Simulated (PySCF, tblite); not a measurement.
**B₃BrH₄O₂: geometry, infrared bands, NMR shifts and spin-spin couplings**

Wanted: the infrared bands, NMR shifts and spin-spin couplings of B₃BrH₄O₂ (`BOB(Br)OB`), by calculation.

The runs use tblite 0.8.0 and PySCF 2.14.0, with density-fitted response routines of our own; the level of theory stands in each step. All values are computed, except where a source is named. Atoms count from 0, in the outputs and in this text.

### Step 1. Starting geometry

10 atoms, charge 0, multiplicity 1; geometry from: force field or distance geometry start.

Bonds of the start (Å): B0–O1 1.45, O1–B2 1.48, B2–Br3 2.01, B2–O4 1.46, O4–B5 1.47, B0–H6 1.19, B0–H7 1.20, B5–H8 1.18, B5–H9 1.17.

### Step 2. Optimising the geometry with GFN2-xTB

Job settings and geometry (Å):

```
{"job": {"kind": "relax", "xc": "GFN2-xTB", "basis": "xTB"}, "charge": 0, "multiplicity": 1}
B     -1.953600    -0.459600    -0.172500
O     -0.573400    -0.434000    -0.622300
B      0.052800     0.716500     0.064800
Br    -0.292300     2.549800    -0.680600
O      1.386200     0.483200     0.620800
B      1.969600    -0.562700    -0.233500
H     -2.218400    -0.931900     0.884400
H     -2.603800     0.506500    -0.445300
H      1.232000    -1.436500    -0.538100
H      3.009900    -0.426600    -0.753200
```

Started as:

```
$ OMP_NUM_THREADS=1 python probes_run.py task.json out
```

This one command runs all jobs of the session in turn.

Standard output:

```text
step      E/eV     max force
  0    -491.60096    4.415
  1    -492.32549    3.116
  2    -492.93871    2.701
  3    -493.13719    1.167
  4    -493.30621    0.875
  5    -493.42936    1.290
  6    -493.55703    1.250
  7    -493.66442    0.857
  8    -493.75742    1.074
  9    -493.95888    1.524
 10    -494.12963    1.408
 11    -494.23153    1.226
 12    -494.34179    0.672
 13    -494.36770    0.322
 14    -494.37638    0.268
 15    -494.38264    0.250
 16    -494.38776    0.228
 17    -494.39744    0.176
 18    -494.40042    0.170
 19    -494.40438    0.155
 20    -494.40817    0.189
 21    -494.41296    0.230
 22    -494.41747    0.217
 23    -494.42111    0.153
 24    -494.42346    0.142
 25    -494.42537    0.138
 26    -494.42778    0.162
 27    -494.43176    0.197
 28    -494.43796    0.219
 29    -494.44448    0.256
 30    -494.45157    0.297
 31    -494.46541    0.418
 32    -494.47800    0.471
 33    -494.48772    0.641
 34    -494.50103    0.353
 35    -494.51292    0.300
 36    -494.52670    0.340
 37    -494.53247    0.222
 38    -494.54261    0.239
 39    -494.55824    0.302
 40    -494.57305    0.341
 41    -494.57912    0.333
 42    -494.58039    0.383
 43    -494.58903    0.210
 44    -494.59154    0.112
 45    -494.59389    0.080
 46    -494.59546    0.088
 47    -494.59619    0.101
 48    -494.59763    0.113
 49    -494.59931    0.118
 50    -494.60120    0.147
 51    -494.60376    0.139
 52    -494.60806    0.168
 53    -494.61308    0.156
 54    -494.61670    0.112
 55    -494.61851    0.101
 56    -494.61948    0.100
 57    -494.62032    0.084
 58    -494.62151    0.105
 59    -494.62354    0.134
 60    -494.62670    0.146
 61    -494.62977    0.128
 62    -494.63256    0.165
 63    -494.63526    0.209
 64    -494.63861    0.200
 65    -494.63916    0.392
 66    -494.64619    0.156
 67    -494.65028    0.174
 68    -494.64913    0.416
 69    -494.65762    0.159
 70    -494.66000    0.101
 71    -494.66210    0.223
 72    -494.66448    0.093
 73    -494.66580    0.072
 74    -494.66658    0.073
 75    -494.66700    0.100
 76    -494.66766    0.103
 77    -494.66904    0.118
 78    -494.67029    0.119
 79    -494.67187    0.169
 80    -494.67400    0.199
 81    -494.67712    0.193
 82    -494.68073    0.200
 83    -494.68441    0.164
 84    -494.68749    0.160
 85    -494.69267    0.238
 86    -494.70204    0.376
 87    -494.71317    0.598
 88    -494.72536    0.417
 89    -494.73247    0.445
 90    -494.74253    0.420
 91    -494.69248    1.877
 92    -494.75087    0.128
 93    -494.75351    0.303
 94    -494.75644    0.176
 95    -494.75848    0.113
 96    -494.76055    0.084
 97    -494.76121    0.056
 98    -494.76144    0.047
 99    -494.76157    0.026
100    -494.76170    0.033
101    -494.76181    0.030
102    -494.76193    0.034
103    -494.76206    0.033
104    -494.76214    0.026
105    -494.76228    0.025
106    -494.76250    0.033
107    -494.76283    0.049
108    -494.76314    0.066
109    -494.76339    0.053
110    -494.76359    0.037
111    -494.76375    0.032
112    -494.76400    0.035
113    -494.76431    0.043
114    -494.76458    0.038
115    -494.76482    0.031
116    -494.76505    0.035
117    -494.76527    0.041
118    -494.76545    0.030
119    -494.76562    0.044
120    -494.76579    0.048
121    -494.76597    0.032
122    -494.76607    0.023
123    -494.76613    0.009
```

The steps of the relaxation: (not every step is listed)

```
step  energy from step 0 (eV)  largest force (eV/Å)
   0                   0.0000                4.4145
   1                  -0.7245                3.1161
   2                  -1.3378                2.7009
   3                  -1.5362                1.1674
   4                  -1.7053                0.8746
   5                  -1.8284                1.2899
   6                  -1.9561                1.2499
   7                  -2.0635                0.8565
   8                  -2.1565                1.0739
  19                  -2.8034                0.1551
  30                  -2.8506                0.2966
  41                  -2.9782                0.3330
  52                  -3.0071                0.1683
  63                  -3.0343                0.2093
  74                  -3.0656                0.0729
  85                  -3.0917                0.2379
  96                  -3.1596                0.0837
 107                  -3.1619                0.0492
 118                  -3.1645                0.0300
 119                  -3.1647                0.0445
 120                  -3.1648                0.0481
 121                  -3.1650                0.0324
 122                  -3.1651                0.0232
 123                  -3.1652                0.0092
```

Distances of close pairs at the start and the end, largest changes first:

```
  bond  before (Å)  after (Å)  change (Å)
 O1–B2       1.479      1.314      -0.165
 O4–B5       1.471      1.310      -0.161
 B2–O4       1.463      1.314      -0.150
 B0–O1       1.452      1.310      -0.142
B2–Br3       2.009      1.912      -0.097
 B0–H7       1.196      1.178      -0.018
 B0–H6       1.188      1.178      -0.010
 B5–H9       1.171      1.178      +0.007
```

The final coordinates are the input of the step that follows.

### Step 3. Infrared spectrum with GFN2-xTB

Job settings and geometry (Å):

```
{"job": {"kind": "ir", "xc": "GFN2-xTB", "basis": "xTB"}, "charge": 0, "multiplicity": 1}
B     -2.334047    -0.309031     0.186867
O     -1.137608     0.188236    -0.003282
B      0.040516     0.734663    -0.202160
Br     0.141243     2.643341    -0.250793
O      1.154451     0.057964    -0.367266
B      2.288741    -0.572852    -0.542017
H     -2.699069    -0.507010     1.288873
H     -3.010219    -0.539822    -0.749431
H      2.615808    -0.863364    -1.635408
H      2.949067    -0.827470     0.399247
```

Standard output:

```text
mode    cm-1     km/mol
  1      77.9      0.69
  2      78.2      0.45
  3      89.5      0.00
  4     104.9      3.69
  5     259.0      0.01
  6     273.8      0.93
  7     290.2      7.46
  8     339.1     10.46
  9     432.7     89.39
 10     507.1     29.50
 11     877.6     31.67
 12     881.8    221.79
 13     921.4    101.11
 14     950.4      0.04
 15     956.2    109.53
 16    1083.1     95.66
 17    1212.4      6.01
 18    1251.1     32.83
 19    1506.1    264.42
 20    1578.0   1318.79
 21    2556.2    233.02
 22    2560.1     65.41
 23    2578.4      9.87
 24    2579.8    287.37
```

Which atoms move in the most intense modes:

```
cm⁻¹  km/mol                               atoms
 882   221.8  H7 18 %, H6 18 %, H9 18 %, H8 18 %
 921   101.1                             B2 66 %
 956   109.5  H7 19 %, H6 19 %, H8 18 %, H9 18 %
1083    95.7  B2 35 %, H6 11 %, H9 11 %, H8 11 %
1506   264.4  O4 31 %, O1 31 %, B5 16 %, B0 16 %
1578  1318.8           B2 33 %, O1 26 %, O4 26 %
2556   233.0  H7 29 %, H6 26 %, H8 21 %, H9 21 %
2580   287.4  H9 30 %, H8 30 %, H6 15 %, H7 13 %
```

### Step 4. Nuclear shieldings: PBE0/pcSseg-1

Same as in step 3 but for these lines:

```diff
@@ -1,2 +1,2 @@
-{"job": {"kind": "ir", "xc": "GFN2-xTB", "basis": "xTB"}, "charge": 0, "multiplicity": 1}
+{"job": {"kind": "nmr", "xc": "PBE0", "basis": "pcSseg-1"}, "charge": 0, "multiplicity": 1}
 B     -2.334047    -0.309031     0.186867
```

With the program's defaults for keys left out, this is: GIAO PBE0/pcSseg-1 NMR shielding, non-relativistic, gas phase.

Standard output:

```text
coarse grid: 43120 points
cycle   1  E = -2800.7575250760  dE = -3.057e-01  |g| = 1.036e+00  |ddm| = 2.788e+00
cycle   2  E = -2800.6149922288  dE =  1.425e-01  |g| = 1.245e+00  |ddm| = 1.110e+00
cycle   3  E = -2800.8619708860  dE = -2.470e-01  |g| = 2.349e-01  |ddm| = 8.654e-01
cycle   4  E = -2800.8714145280  dE = -9.444e-03  |g| = 4.734e-02  |ddm| = 1.749e-01
cycle   5  E = -2800.8718978613  dE = -4.833e-04  |g| = 1.515e-02  |ddm| = 4.856e-02
cycle   6  E = -2800.8719509022  dE = -5.304e-05  |g| = 2.184e-03  |ddm| = 1.265e-02
cycle   7  E = -2800.8719513620  dE = -4.598e-07  |g| = 5.375e-04  |ddm| = 2.298e-03
final grid: 90608 points
cycle   8  E = -2800.8719306080  dE = -1.395e-08  |g| = 6.078e-04  |ddm| = 1.275e-03
cycle   9  E = -2800.8719306031  dE =  4.885e-09  |g| = 6.736e-04  |ddm| = 1.102e-03
cycle  10  E = -2800.8719306524  dE = -4.932e-08  |g| = 6.331e-05  |ddm| = 5.303e-04
cycle  11  E = -2800.8719306532  dE = -7.640e-10  |g| = 1.383e-05  |ddm| = 4.837e-05
converged SCF energy = -2800.8719306532

GIAO shielding tensors (ppm)
atom      isotropic    diamagn.    paramagn.     s11        s22        s33       span
  0 B       56.731     195.133    -138.402      1.729     59.042    109.423    107.694
  1 O       66.690     388.325    -321.635    -42.380     28.012    214.438    256.818
  2 B       83.081     198.329    -115.248     69.624     84.010     95.609     25.985
  3 Br    2463.472    3123.545    -660.072   2252.886   2289.756   2847.776    594.890
  4 O       66.699     388.299    -321.600    -42.294     28.035    214.357    256.650
  5 B       56.727     195.064    -138.336      1.711     59.048    109.422    107.710
  6 H       26.259      29.895      -3.637     25.369     25.977     27.430      2.061
  7 H       26.256      29.572      -3.316     25.366     25.966     27.435      2.069
  8 H       26.258      29.542      -3.284     25.369     25.970     27.435      2.066
  9 H       26.258      29.867      -3.609     25.370     25.975     27.430      2.060
```

Run time: 22 s. Hardware: 1 thread of Arm Neoverse V1, shared host; peak memory 0.67 GiB.

The references, computed at this level on geometries of the same kind, shield at (ppm): 1H TMS 31.72, 17O H2O 336.1, 11B BF3·OEt2 100.1, 79Br HBr 2622. Their shielding less the atom's gives the shift. The references are single molecules in the gas phase, so shifts against H2O, NH3, PH3, H3PO4 or CFCl3 are not on the usual liquid scales and can be off by tens of ppm. Atoms listed in one row are averaged.

```
         atoms                      environment  σ (ppm)  δ (ppm)
H6, H7, H8, H9  hydrogen on a boron bonded to O    26.26     5.46
        B0, B5           boron bonded to O, 2 H     56.7     43.3
            B2          boron bonded to Br, 2 O     83.1     17.0
        O1, O4             oxygen bonded to 2 B     66.7    269.4
           Br3              bromine bonded to B     2463      159
```

The run also stored atomic charges by several schemes (e):

```
 atoms  Mulliken    IAO  Hirshfeld  ESP fit
B0, B5      0.27   0.19       0.20     0.26
O1, O4     -0.33  -0.35      -0.17     0.02
    B2      0.57   0.41       0.27    -0.05
   Br3     -0.26  -0.07      -0.10    -0.10
```

Mayer bond orders: B0–O1 1.18, O1–B2 1.13, B2–Br3 1.03, B2–O4 1.13, O4–B5 1.18.

Orbitals, density, ELF and potential are computed afterwards from the orbital file.

Frontier orbitals at PBE0/pcSseg-1, with the share of their density that lies nearest to each atom:

```
orbital  energy (eV)                                                                  lies on
   HOMO        -8.47                                                                 Br3 91 %
   LUMO        -1.14  B0, B5 about 24 % each; 4 H atoms about 8 % each; O1, O4 about 6 % each
```

ELF in a plane through or near 6 of the atoms.

Ten even steps from '0' (0.00) to '9' (0.87):
```
0000000000000000000000000000
0000000000000000000000000000
0000000000000000000000000000
0000000000000000000000000000
0000000000000000000000000000
0000000000000000000000000000
0000001110000000000111000000
0000024421343003431244200000
0000145302776006772036310000
0000143186988338897814410000
0000011149449229459412100000
0000000147875535787410000000
0000000011124774211100000000
0000000000267557620000000000
0000000016993764996100000000
0000000016996446996200000000
0000000003689889863000000000
0000000001345665431000000000
0000000000001111000000000000
0000000000000000000000000000
```
The map spans 10.9 Å across and 10.5 Å up, centred on the molecule. Atoms in the plane (x, y in Å): B0 (2.3, 0.4), O1 (1.2, -0.1), B2 (0.0, -0.7), Br3 (0.0, -2.6), O4 (-1.2, -0.1), B5 (-2.3, 0.4).

On the surface of density 0.002 e/bohr³ the electrostatic potential runs from -0.41 V near Br3 to 1.59 V near B5.

### Step 5. Spin-spin couplings: B3LYP/pcSseg-1+pcJ-1

Same as in step 4 but for these lines:

```diff
@@ -1,2 +1,2 @@
-{"job": {"kind": "nmr", "xc": "PBE0", "basis": "pcSseg-1"}, "charge": 0, "multiplicity": 1}
+{"job": {"kind": "j", "xc": "B3LYP", "basis": "pcJ-1"}, "charge": 0, "multiplicity": 1}
 B     -2.334047    -0.309031     0.186867
```

With the program's defaults for keys left out, this is: B3LYP/pcJ-1 Br:pcSseg-1 indirect spin-spin coupling, non-relativistic, gas phase.

Standard output:

```text
coarse grid: 43120 points
cycle   1  E = -2801.3834977778  dE = -3.452e-01  |g| = 1.142e+00  |ddm| = 2.739e+00
cycle   2  E = -2801.1341027937  dE =  2.494e-01  |g| = 1.537e+00  |ddm| = 1.359e+00
cycle   3  E = -2801.5099551723  dE = -3.759e-01  |g| = 2.820e-01  |ddm| = 1.096e+00
cycle   4  E = -2801.5232645540  dE = -1.331e-02  |g| = 6.198e-02  |ddm| = 2.119e-01
cycle   5  E = -2801.5240933737  dE = -8.288e-04  |g| = 2.168e-02  |ddm| = 6.428e-02
cycle   6  E = -2801.5241998901  dE = -1.065e-04  |g| = 3.022e-03  |ddm| = 1.811e-02
cycle   7  E = -2801.5242007815  dE = -8.913e-07  |g| = 7.670e-04  |ddm| = 3.315e-03
final grid: 90608 points
cycle   8  E = -2801.5241453645  dE = -9.776e-09  |g| = 9.357e-04  |ddm| = 1.954e-03
cycle   9  E = -2801.5241453290  dE =  3.546e-08  |g| = 1.124e-03  |ddm| = 1.892e-03
cycle  10  E = -2801.5241454822  dE = -1.532e-07  |g| = 1.208e-04  |ddm| = 9.457e-04
cycle  11  E = -2801.5241454849  dE = -2.690e-09  |g| = 2.511e-05  |ddm| = 8.809e-05
cycle  12  E = -2801.5241454850  dE = -1.219e-10  |g| = 4.667e-06  |ddm| = 2.225e-05
converged SCF energy = -2801.5241454850

Indirect spin-spin couplings (Hz)
  i      j    bonds     total        FC       PSO       DSO        SD
  0 B    1 O    1    -29.932   -35.901     6.344    -0.126    -0.249
  0 B    2 B    2      9.978     9.914     0.224    -0.260     0.099
  0 B    4 O    3     -0.111    -0.145    -0.037     0.055     0.016
  0 B    6 H    1    150.173   150.121    -1.268     0.760     0.560
  0 B    7 H    1    150.141   150.089    -1.269     0.761     0.560
  0 B    8 H    5     -0.155    -0.130     0.227    -0.253     0.001
  0 B    9 H    5     -0.156    -0.131     0.229    -0.255     0.002
  1 O    2 B    1    -54.504   -57.737     3.964    -0.270    -0.462
  1 O    5 B    3     -0.110    -0.144    -0.037     0.055     0.016
  1 O    6 H    2     -6.732    -7.598     0.780     0.085         -
  1 O    7 H    2     -6.559    -7.423     0.778     0.086         -
  2 B    4 O    1    -54.518   -57.750     3.964    -0.270    -0.462
  2 B    5 B    2      9.977     9.913     0.224    -0.260     0.099
  2 B    6 H    3      1.069     0.852     0.490    -0.312     0.040
  2 B    7 H    3      0.978     0.761     0.483    -0.306     0.040
  2 B    8 H    3      1.001     0.784     0.484    -0.308     0.040
  2 B    9 H    3      1.045     0.828     0.488    -0.311     0.040
  4 O    5 B    1    -29.917   -35.886     6.344    -0.126    -0.249
  4 O    8 H    2     -6.599    -7.463     0.779     0.086         -
  4 O    9 H    2     -6.695    -7.560     0.780     0.086         -
  5 B    6 H    5     -0.155    -0.130     0.229    -0.255     0.002
  5 B    7 H    5     -0.156    -0.131     0.227    -0.253     0.001
  5 B    8 H    1    150.132   150.080    -1.268     0.760     0.560
  5 B    9 H    1    150.182   150.129    -1.268     0.760     0.560
  6 H    7 H    2     18.850    18.764     2.141    -2.055         -
  6 H    8 H    6      0.231     0.306     0.630    -0.705         -
  6 H    9 H    6      0.293     0.343     0.372    -0.422         -
  7 H    8 H    6      0.298     0.346     0.363    -0.412         -
  7 H    9 H    6      0.232     0.307     0.631    -0.706         -
  8 H    9 H    2     18.845    18.759     2.141    -2.055         -
```

It took 46 s on 1 thread of Arm Neoverse V1, shared host; peak memory 0.87 GiB.

A choice of the couplings up to four bonds, sorted by the number of bonds, with means over like pairs; isotopes 11B, 1H, 17O:

```
 pair  bonds  J (Hz)  Fermi contact (Hz)
B0–H6      1   150.2               150.1
O1–B2      1   -54.5               -57.7
B0–O1      1   -29.9               -35.9
H6–H7      2    18.8                18.8
B0–B2      2    10.0                 9.9
O1–H6      2    -6.6                -7.5
B2–H6      3     1.0                 0.8
```

The spin-dipole term was solved for some atoms only; pairs without it lack that part.

The response was solved for the nuclei of B, H alone, so couplings that need other nuclei can be missing.

Quadrupole couplings from the field gradients of the same density:

```
atom  isotope  eQq/h (MHz)     η
 Br3     79Br        352.2  0.32
  O4      17O       -5.806  0.47
  O1      17O       -5.803  0.47
  B5      11B        4.459  0.51
  B0      11B        4.459  0.51
  B2      11B        1.819  0.22
```

Shifts (PBE0/pcSseg-1, unscaled) and these couplings together give the proton spectrum at 300 MHz below. Couplings to quadrupolar nuclei are left out.

1H NMR δ 5.46 (br, 4H).

### Step 6. What came out

| quantity | value |
| --- | --- |
| strongest single infrared mode (GFN2-xTB) | 1578 cm⁻¹, 1319 km/mol |
| zero-point energy (GFN2-xTB) | 34.2 kcal/mol |
| 1H shifts against TMS (PBE0/pcSseg-1, means over atoms taken as alike) | 5.46 ppm |
| 11B shifts against BF3·OEt2 (PBE0/pcSseg-1, means over atoms taken as alike) | 43.3, 17.0 ppm |
| 17O shifts against H2O (PBE0/pcSseg-1, means over atoms taken as alike) | 269.4 ppm |
| 79Br shifts against HBr (PBE0/pcSseg-1) | 159 ppm |
| surface potential, least and greatest | -0.41 V and 1.59 V |
| largest coupling of the table (B3LYP/pcSseg-1+pcJ-1) | 1J(B,H) B0–H6, 150.2 Hz |

What this shows: The optimisation took 123 steps and gained 3.165 eV; among the close pairs (by a distance rule), O1–B2 changed most, from 1.479 to 1.314 Å. No mode is imaginary among the 24: a minimum at this level. The strongest single mode, at 1578 cm⁻¹, has its largest shares on B2, O1 and O4 (the list is cut at 3 atoms). GFN2-xTB is a fitted tight-binding method: band positions and strengths are rough. Its intensities can rank the bands wrongly. At PBE0/pcSseg-1: The widest tensor belongs to Br3: span 595 ppm, with a paramagnetic part of -660 ppm. At PBE0/pcSseg-1, counted by nearest atom on the grid, the HOMO lies on Br3 91 %, the LUMO on B0, B5 about 24 % each; 4 H atoms about 8 % each. Of the pairs tabulated at B3LYP/pcSseg-1+pcJ-1, B0–H6 (mean over like pairs) couples most strongly (150.2 Hz; Fermi contact 150.1 Hz). Couplings across rotatable bonds belong to this one conformer; where others are populated, the observed values are averages. Spin-orbit coupling is left out, which matters for shieldings and couplings at and beside the heavy atoms.
